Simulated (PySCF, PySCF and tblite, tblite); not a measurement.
# C8H7N: telling isomers apart by computed NMR, part 3 of 4

PySCF and tblite. Atoms count from 0.

## (17) Boltzmann average, isomer D: properties at KT2/pcSseg-1 in chloroform

Job settings and geometry (Å):

```
{"job": {"study": "conf", "smiles": "c1ccc2[nH]ccc2c1", "search": {"seed": 6063, "n_embed": 60, "ff_keep": 14, "window": 2.5, "nmax": 4, "temps": [250, 298.15, 350], "t_ref": 298.15, "order": 0.001}, "level": {"nmr": {"xc": "KT2", "basis": "pcSseg-1", "solvent": "chloroform"}, "sp": {"xc": "PBE0", "basis": "def2-SVP", "solvent": "chloroform"}}, "kind": "conf"}, "charge": 0, "multiplicity": 1}
C      2.033590     0.804291    -0.001961
C      2.092476    -0.578459    -0.199184
C      0.948475    -1.345634    -0.241570
C     -0.267609    -0.693984    -0.081699
N     -1.543132    -1.180259    -0.078229
C     -2.414269    -0.142826     0.113873
C     -1.726149     1.023807     0.237636
C     -0.343702     0.706373     0.117067
C      0.831825     1.456000     0.156838
H      2.955675     1.366420     0.025196
H      3.055651    -1.051827    -0.320844
H      0.993300    -2.414487    -0.393708
H     -1.801092    -2.144889    -0.196632
H     -3.472720    -0.318680     0.147802
H     -2.143036     1.998529     0.395043
H      0.793117     2.524567     0.308960
```

The program printed:

```text
conformer  sym    E(xTB)   E(DFT)   G(298.15 K)  weight  dipole/D
    1     Cs      0.000    0.000    0.000   1.0000    2.925

mean shielding (ppm) by class
class atoms           250 K   298.15 K      350 K
  0 C  0             71.157     71.157     71.157
  1 C  1             69.871     69.871     69.871
  2 C  2             80.027     80.027     80.027
  3 C  3             56.159     56.159     56.159
  4 N  4            116.475    116.475    116.475
  5 C  5             66.773     66.773     66.773
  6 C  6              87.86      87.86      87.86
  7 C  7             63.403     63.403     63.403
  8 C  8             70.644     70.644     70.644
  9 H  9             24.403     24.403     24.403
 10 H  10            24.342     24.342     24.342
 11 H  11            24.102     24.102     24.102
 12 H  12            23.373     23.373     23.373
 13 H  13            24.353     24.353     24.353
 14 H  14            24.923     24.923     24.923
 15 H  15            23.765     23.765     23.765
```

Wall time 15 s (1 thread of AMD EPYC 9R05, shared host). This counts the runs that the step sums up.

The search (ETKDG and KDG, MMFF94s, GFN2-xTB) embedded 60 structures, kept 1 distinct ones after the force field and 1 after xTB; 1 was carried on (window 2.5 kcal/mol at the search's own energies). Energies: PBE0/def2-SVP in chloroform with D3(BJ).

The conformers at 298 K:

| no. | group | mirror pair | ΔE xTB | ΔE DFT | ΔG | weight (%) | μ (D) | A, B, C (GHz) |
| --- | --- | --- | --- | --- | --- | --- | --- | --- |
| 1 | Cs | no | 0.00 | 0.00 | 0.00 | 100.0 | 2.92 | 3.93, 1.66, 1.17 |

Energies in kcal/mol. ΔG holds xTB vibrations and rotation, symmetry numbers and mirror pairs.

Shifts against references run at the same level ($^{1}$H TMS 31.60, $^{13}$C TMS 186.2 ppm of shielding), by class of atoms, at 298 K:

| atoms | environment | average |
| --- | --- | --- |
| C3 | ring-fusion aromatic carbon | 130.0 |
| C7 | ring-fusion aromatic carbon | 122.8 |
| C5 | aromatic CH next to a ring nitrogen | 119.4 |
| C1 | aromatic CH | 116.3 |
| C8 | aromatic CH | 115.6 |
| C0 | aromatic CH | 115.1 |
| C2 | aromatic CH | 106.2 |
| C6 | aromatic CH | 98.3 |
| H12 | hydrogen on a pyrrole-type ring nitrogen | 8.23 |
| H15 | hydrogen on an aromatic CH | 7.84 |
| H11 | hydrogen on an aromatic CH | 7.50 |
| H10 | hydrogen on an aromatic CH | 7.26 |
| H13 | hydrogen on an aromatic CH next to a ring nitrogen | 7.25 |
| H9 | hydrogen on an aromatic CH | 7.20 |
| H14 | hydrogen on an aromatic CH | 6.68 |
| N4 | pyrrole-type ring nitrogen | 116.5 (σ) |

Effective distances for nuclear Overhauser effects, ⟨r⁻⁶⟩^(−1/6) over all pairs of two classes (Å): H9···H10 2.44; H9···H15 2.47; H10···H11 2.47; H12···H13 2.50; H13···H14 2.68; H11···H12 2.81; H14···H15 2.98.

## (18) Shieldings, isomer C, conformer 1: PBE/pcSseg-1 in acetonitrile

Job settings and geometry (Å):

```
{"job": {"xc": "PBE", "basis": "pcSseg-1", "solvent": "acetonitrile", "grid": 3, "scf": {"aux": "def2-universal-jkfit"}, "kind": "nmr", "pop": false}, "charge": 0, "multiplicity": 1}
N     -0.657273     2.258581    -0.734039
C     -0.520909     0.958757    -0.280855
C     -1.679927     0.173281     0.016506
C     -1.605347    -1.134646     0.398189
C     -0.364687    -1.818458     0.529930
C      0.726320    -1.074429     0.248154
C      0.655850     0.288786    -0.149783
C      2.158419     0.299108    -0.233656
C      2.229349    -0.987650     0.142459
H      0.164975     2.835491    -0.657176
H     -1.513376     2.724659    -0.478368
H     -2.645312     0.652721    -0.070583
H     -2.516653    -1.674735     0.611066
H     -0.337688    -2.852966     0.835273
H      2.877447     1.052128    -0.496935
H      3.021214    -1.691684     0.308407
```

The program printed:

```text
final grid: 195504 points
cycle   1  E = -363.1417828293  dE =  1.474e+00  |g| = 5.729e-01  |ddm| = 4.328e+00
cycle   2  E = -363.0862481012  dE =  5.553e-02  |g| = 7.485e-01  |ddm| = 1.394e+00
cycle   3  E = -363.2293996635  dE = -1.432e-01  |g| = 8.788e-02  |ddm| = 8.672e-01
cycle   4  E = -363.2306942799  dE = -1.295e-03  |g| = 4.922e-02  |ddm| = 1.231e-01
cycle   5  E = -363.2312947538  dE = -6.005e-04  |g| = 1.667e-02  |ddm| = 6.279e-02
cycle   6  E = -363.2313643064  dE = -6.955e-05  |g| = 4.957e-03  |ddm| = 1.956e-02
cycle   7  E = -363.2313684677  dE = -4.161e-06  |g| = 2.873e-03  |ddm| = 6.969e-03
cycle   8  E = -363.2313706496  dE = -2.182e-06  |g| = 3.348e-04  |ddm| = 2.948e-03
cycle   9  E = -363.2313706687  dE = -1.910e-08  |g| = 2.139e-04  |ddm| = 5.441e-04
cycle  10  E = -363.2313706807  dE = -1.195e-08  |g| = 5.995e-05  |ddm| = 2.440e-04
cycle  11  E = -363.2313706815  dE = -7.943e-10  |g| = 2.504e-05  |ddm| = 7.642e-05
converged SCF energy = -363.2313706815

GIAO shielding tensors (ppm)
atom      isotropic    diamagn.    paramagn.     s11        s22        s33       span
  0 N      190.154     315.736    -125.582    152.176    179.318    238.969     86.794
  1 C       49.204     251.759    -202.556    -11.533     14.167    144.976    156.509
  2 C       58.965     252.378    -193.412    -25.100     50.583    151.413    176.513
  3 C       51.274     252.523    -201.249    -47.018     39.428    161.411    208.429
  4 C       74.828     251.057    -176.229      1.475     52.539    170.470    168.994
  5 C       24.744     256.899    -232.155    -68.932     23.069    120.095    189.026
  6 C       53.258     250.479    -197.221    -12.288     52.406    119.657    131.945
  7 C       30.172     246.771    -216.599    -75.110     38.819    126.806    201.916
  8 C       39.045     251.246    -212.201    -59.343     52.492    123.985    183.328
  9 H       28.221      31.860      -3.639     22.200     26.531     35.932     13.733
 10 H       28.210      30.164      -1.954     22.787     26.246     35.597     12.810
 11 H       25.681      31.196      -5.515     24.114     24.727     28.202      4.088
 12 H       25.285      29.838      -4.553     24.056     25.029     26.769      2.714
 13 H       26.082      31.022      -4.940     25.087     26.136     27.024      1.937
 14 H       24.853      32.008      -7.155     22.445     25.935     26.177      3.732
 15 H       25.446      32.169      -6.723     23.393     26.093     26.852      3.459
```

Run time: 13 s. Hardware: 1 thread of AMD EPYC 9R05, shared host; peak memory 0.97 GiB.

In short: HOMO -4.54 eV, LUMO -2.42 eV; dipole 2.51 D.

## (19) Averages, isomer C: properties at PBE/pcSseg-1 in acetonitrile

Job settings and geometry (Å):

```
{"job": {"study": "conf", "smiles": "Nc1cccc2c1C=C2", "search": {"seed": 6063, "n_embed": 60, "ff_keep": 14, "window": 2.5, "nmax": 4, "temps": [250, 298.15, 350], "t_ref": 298.15, "order": 0.001}, "level": {"nmr": {"xc": "PBE", "basis": "pcSseg-1", "solvent": "acetonitrile", "grid": 3, "scf": {"aux": "def2-universal-jkfit"}}, "change": "PBE/pcSseg-1; solvent acetonitrile; grid level 3; aux def2-universal-jkfit"}, "kind": "conf"}, "charge": 0, "multiplicity": 1}
N     -0.657273     2.258581    -0.734039
C     -0.520909     0.958757    -0.280855
C     -1.679927     0.173281     0.016506
C     -1.605347    -1.134646     0.398189
C     -0.364687    -1.818458     0.529930
C      0.726320    -1.074429     0.248154
C      0.655850     0.288786    -0.149783
C      2.158419     0.299108    -0.233656
C      2.229349    -0.987650     0.142459
H      0.164975     2.835491    -0.657176
H     -1.513376     2.724659    -0.478368
H     -2.645312     0.652721    -0.070583
H     -2.516653    -1.674735     0.611066
H     -0.337688    -2.852966     0.835273
H      2.877447     1.052128    -0.496935
H      3.021214    -1.691684     0.308407
```

The program printed:

```text
conformer  sym    E(xTB)   E(DFT)   G(298.15 K)  weight  dipole/D
    1     C1      0.000    0.000    0.000   1.0000    2.506

mean shielding (ppm) by class
class atoms           250 K   298.15 K      350 K
  0 N  0            190.154    190.154    190.154
  1 C  1             49.204     49.204     49.204
  2 C  2             58.965     58.965     58.965
  3 C  3             51.274     51.274     51.274
  4 C  4             74.828     74.828     74.828
  5 C  5             24.744     24.744     24.744
  6 C  6             53.258     53.258     53.258
  7 C  7             30.172     30.172     30.172
  8 C  8             39.045     39.045     39.045
  9 H  9,10          28.215     28.215     28.215
 10 H  11            25.681     25.681     25.681
 11 H  12            25.285     25.285     25.285
 12 H  13            26.082     26.082     26.082
 13 H  14            24.853     24.853     24.853
 14 H  15            25.446     25.446     25.446
```

Wall time 13 s (1 thread of AMD EPYC 9R05, shared host). This counts the runs that the step sums up.

Against the first level, at 298 K (shieldings, ppm; largest changes first):

| atoms | KT2/pcSseg-1 in chloroform | PBE/pcSseg-1 in acetonitrile | change |
| --- | --- | --- | --- |
| C7 | 41.9 | 30.2 | -11.7 |
| C2 | 70.3 | 59.0 | -11.3 |
| C3 | 62.1 | 51.3 | -10.9 |
| C8 | 49.5 | 39.0 | -10.5 |
| C5 | 34.7 | 24.7 | -10.0 |
| C1 | 58.8 | 49.2 | -9.6 |
| C4 | 84.3 | 74.8 | -9.4 |
| C6 | 61.9 | 53.3 | -8.6 |
| N0 | 195.2 | 190.2 | -5.1 |
| H11 | 25.95 | 25.68 | -0.27 |

Weights: from PBE0/def2-SVP in chloroform energies 1: 100 %; from PBE/pcSseg-1 in acetonitrile energies 1: 100 % (with a dispersion term where the level has one and the same thermal terms, so they don't follow from the SCF energies alone). Times: 16 s and 13 s.

## (20) Shieldings, isomer B, conformer 1: LDA/pcSseg-1 in dimethylsulfoxide

Job settings and geometry (Å):

```
{"job": {"xc": "LDA", "basis": "pcSseg-1", "solvent": "dimethylsulfoxide", "kind": "nmr", "pop": false}, "charge": 0, "multiplicity": 1}
C      2.492217     0.672800     0.279112
C      2.474200    -0.069647    -0.782052
C      1.550444    -0.505954     0.329298
C      0.091426    -0.308963     0.215125
C     -0.464612     0.740223    -0.513452
C     -1.840506     0.866299    -0.579100
C     -2.621791    -0.065585     0.088205
N     -2.111188    -1.067286     0.783593
C     -0.798199    -1.180895     0.842500
H      2.842392     1.511860     0.826712
H      2.797306    -0.301380    -1.766118
H      1.828440    -1.369778     0.929342
H      0.179940     1.445573    -1.020794
H     -2.297546     1.670277    -1.135813
H     -3.702300    -0.012095     0.067971
H     -0.427822    -2.016505     1.424062
```

The program printed:

```text
coarse grid: 14096 points
cycle   1  E = -360.2295390822  dE =  1.378e+00  |g| = 5.198e-01  |ddm| = 4.062e+00
cycle   2  E = -360.1827354006  dE =  4.680e-02  |g| = 6.786e-01  |ddm| = 1.511e+00
cycle   3  E = -360.3023888392  dE = -1.197e-01  |g| = 1.121e-01  |ddm| = 9.234e-01
cycle   4  E = -360.3050050411  dE = -2.616e-03  |g| = 4.344e-02  |ddm| = 1.228e-01
cycle   5  E = -360.3054518668  dE = -4.468e-04  |g| = 5.738e-03  |ddm| = 4.041e-02
cycle   6  E = -360.3054549785  dE = -3.112e-06  |g| = 4.222e-03  |ddm| = 8.230e-03
cycle   7  E = -360.3054593446  dE = -4.366e-06  |g| = 8.489e-04  |ddm| = 4.872e-03
final grid: 138264 points
cycle   8  E = -360.4111145289  dE = -5.729e-05  |g| = 3.988e-03  |ddm| = 4.336e-02
cycle   9  E = -360.4111105643  dE =  3.965e-06  |g| = 5.535e-03  |ddm| = 1.089e-02
cycle  10  E = -360.4111184965  dE = -7.932e-06  |g| = 1.257e-03  |ddm| = 6.923e-03
cycle  11  E = -360.4111188992  dE = -4.027e-07  |g| = 3.693e-04  |ddm| = 1.614e-03
cycle  12  E = -360.4111189289  dE = -2.968e-08  |g| = 1.547e-04  |ddm| = 4.632e-04
cycle  13  E = -360.4111189340  dE = -5.134e-09  |g| = 2.400e-05  |ddm| = 1.370e-04
cycle  14  E = -360.4111189341  dE = -9.265e-11  |g| = 1.158e-05  |ddm| = 2.927e-05
converged SCF energy = -360.4111189341

GIAO shielding tensors (ppm)
atom      isotropic    diamagn.    paramagn.     s11        s22        s33       span
  0 C       64.917     256.125    -191.209    -76.145     95.759    175.136    251.281
  1 C       64.957     256.142    -191.185    -76.175     95.891    175.154    251.329
  2 C      160.907     236.334     -75.427    113.222    122.321    247.179    133.957
  3 C       27.298     259.628    -232.330    -64.462    -20.566    166.921    231.383
  4 C       42.747     251.713    -208.967    -71.032     10.875    188.397    259.430
  5 C       49.913     256.625    -206.712    -66.630     40.813    175.556    242.186
  6 C       27.515     253.097    -225.582    -76.124     18.403    140.265    216.388
  7 N      -81.496     335.814    -417.310   -380.364   -170.218    306.096    686.459
  8 C       25.969     249.399    -223.431    -76.384     24.872    129.417    205.801
  9 H       24.119      31.821      -7.702     21.273     24.657     26.426      5.152
 10 H       24.120      31.825      -7.705     21.270     24.666     26.425      5.155
 11 H       28.486      29.397      -0.911     20.994     27.378     37.086     16.091
 12 H       23.631      32.147      -8.516     19.855     20.764     30.275     10.420
 13 H       23.538      29.927      -6.389     20.806     22.574     27.233      6.427
 14 H       22.457      28.018      -5.561     18.389     22.928     26.055      7.666
 15 H       22.202      30.649      -8.448     18.401     21.006     27.198      8.797
```

Wall time 6.7 s (1 thread of AMD EPYC 9R05, shared host).

In short: HOMO -6.02 eV, LUMO -2.03 eV; dipole 4.23 D.

## (21) Single-point energy, isomer B, conformer 1: B3LYP/cc-pVDZ in dimethylsulfoxide

Changed since step 20:

```diff
@@ -1,2 +1,2 @@
-{"job": {"xc": "LDA", "basis": "pcSseg-1", "solvent": "dimethylsulfoxide", "kind": "nmr", "pop": false}, "charge": 0, "multiplicity": 1}
+{"job": {"xc": "B3LYP", "basis": "cc-pVDZ", "solvent": "dimethylsulfoxide", "kind": "sp"}, "charge": 0, "multiplicity": 1}
 C      2.492217     0.672800     0.279112
```

The program printed:

```text
coarse grid: 14096 points
cycle   1  E = -363.6674169995  dE =  1.745e+00  |g| = 3.795e-01  |ddm| = 8.566e+00
cycle   2  E = -363.6685553121  dE = -1.138e-03  |g| = 3.989e-01  |ddm| = 1.816e+00
cycle   3  E = -363.7076738817  dE = -3.912e-02  |g| = 7.385e-02  |ddm| = 8.211e-01
cycle   4  E = -363.7086794532  dE = -1.006e-03  |g| = 2.982e-02  |ddm| = 1.391e-01
cycle   5  E = -363.7088665352  dE = -1.871e-04  |g| = 8.125e-03  |ddm| = 5.306e-02
cycle   6  E = -363.7088806847  dE = -1.415e-05  |g| = 3.672e-03  |ddm| = 1.855e-02
cycle   7  E = -363.7088843136  dE = -3.629e-06  |g| = 2.699e-04  |ddm| = 5.868e-03
final grid: 138264 points
cycle   8  E = -363.7387296631  dE = -3.084e-05  |g| = 5.386e-03  |ddm| = 6.386e-02
cycle   9  E = -363.7387301190  dE = -4.560e-07  |g| = 5.408e-03  |ddm| = 2.342e-02
cycle  10  E = -363.7387378321  dE = -7.713e-06  |g| = 7.287e-04  |ddm| = 1.126e-02
cycle  11  E = -363.7387379422  dE = -1.101e-07  |g| = 2.345e-04  |ddm| = 1.325e-03
cycle  12  E = -363.7387379539  dE = -1.166e-08  |g| = 5.605e-05  |ddm| = 3.807e-04
cycle  13  E = -363.7387379546  dE = -6.785e-10  |g| = 2.433e-05  |ddm| = 1.280e-04
converged SCF energy = -363.7387379546
```

Wall time 5.1 s (1 thread of AMD EPYC 9R05, shared host).

In short: HOMO -6.59 eV, LUMO -0.73 eV; dipole 3.81 D.

## (22) Boltzmann average, isomer B: properties at LDA/pcSseg-1 in dimethylsulfoxide

Job settings and geometry (Å):

```
{"job": {"study": "conf", "smiles": "C1=CC1c1cccnc1", "search": {"seed": 6063, "n_embed": 60, "ff_keep": 14, "window": 2.5, "nmax": 4, "temps": [250, 298.15, 350], "t_ref": 298.15, "order": 0.001}, "level": {"nmr": {"xc": "LDA", "basis": "pcSseg-1", "solvent": "dimethylsulfoxide"}, "sp": {"xc": "B3LYP", "basis": "cc-pVDZ", "solvent": "dimethylsulfoxide"}, "change": "LDA/pcSseg-1; solvent dimethylsulfoxide; energies B3LYP/cc-pVDZ"}, "kind": "conf"}, "charge": 0, "multiplicity": 1}
C      2.492217     0.672800     0.279112
C      2.474200    -0.069647    -0.782052
C      1.550444    -0.505954     0.329298
C      0.091426    -0.308963     0.215125
C     -0.464612     0.740223    -0.513452
C     -1.840506     0.866299    -0.579100
C     -2.621791    -0.065585     0.088205
N     -2.111188    -1.067286     0.783593
C     -0.798199    -1.180895     0.842500
H      2.842392     1.511860     0.826712
H      2.797306    -0.301380    -1.766118
H      1.828440    -1.369778     0.929342
H      0.179940     1.445573    -1.020794
H     -2.297546     1.670277    -1.135813
H     -3.702300    -0.012095     0.067971
H     -0.427822    -2.016505     1.424062
```

The program printed:

```text
conformer  sym    E(xTB)   E(DFT)   G(298.15 K)  weight  dipole/D
    1     Cs      0.000    0.000    0.000   1.0000    3.812

mean shielding (ppm) by class
class atoms           250 K   298.15 K      350 K
  0 C  0,1           64.937     64.937     64.937
  1 C  2            160.907    160.907    160.907
  2 C  3             27.298     27.298     27.298
  3 C  4             42.747     42.747     42.747
  4 C  5             49.913     49.913     49.913
  5 C  6             27.515     27.515     27.515
  6 N  7            -81.496    -81.496    -81.496
  7 C  8             25.969     25.969     25.969
  8 H  9,10           24.12      24.12      24.12
  9 H  11            28.486     28.486     28.486
 10 H  12            23.631     23.631     23.631
 11 H  13            23.538     23.538     23.538
 12 H  14            22.457     22.457     22.457
 13 H  15            22.202     22.202     22.202
```

Run time: 12 s. Hardware: 1 thread of AMD EPYC 9R05, shared host. This counts the runs that the step sums up.

Against the first level, at 298 K (shieldings, ppm; largest changes first):

| atoms | KT2/pcSseg-1 in chloroform | LDA/pcSseg-1 in dimethylsulfoxide | change |
| --- | --- | --- | --- |
| N7 | -54.1 | -81.5 | -27.4 |
| C3 | 45.4 | 27.3 | -18.1 |
| C4 | 59.9 | 42.7 | -17.2 |
| C8 | 42.9 | 26.0 | -16.9 |
| C6 | 44.1 | 27.5 | -16.6 |
| C5 | 66.5 | 49.9 | -16.5 |
| C0, C1 | 80.7 | 64.9 | -15.7 |
| C2 | 165.1 | 160.9 | -4.2 |
| H13 | 24.36 | 23.54 | -0.82 |
| H15 | 22.91 | 22.20 | -0.71 |

Weights: from PBE0/def2-SVP in chloroform energies 1: 100 %; from B3LYP/cc-pVDZ in dimethylsulfoxide energies 1: 100 % (with a dispersion term where the level has one and the same thermal terms, so they don't follow from the SCF energies alone). Times: 17 s and 12 s.

[end of part 3 of 4]
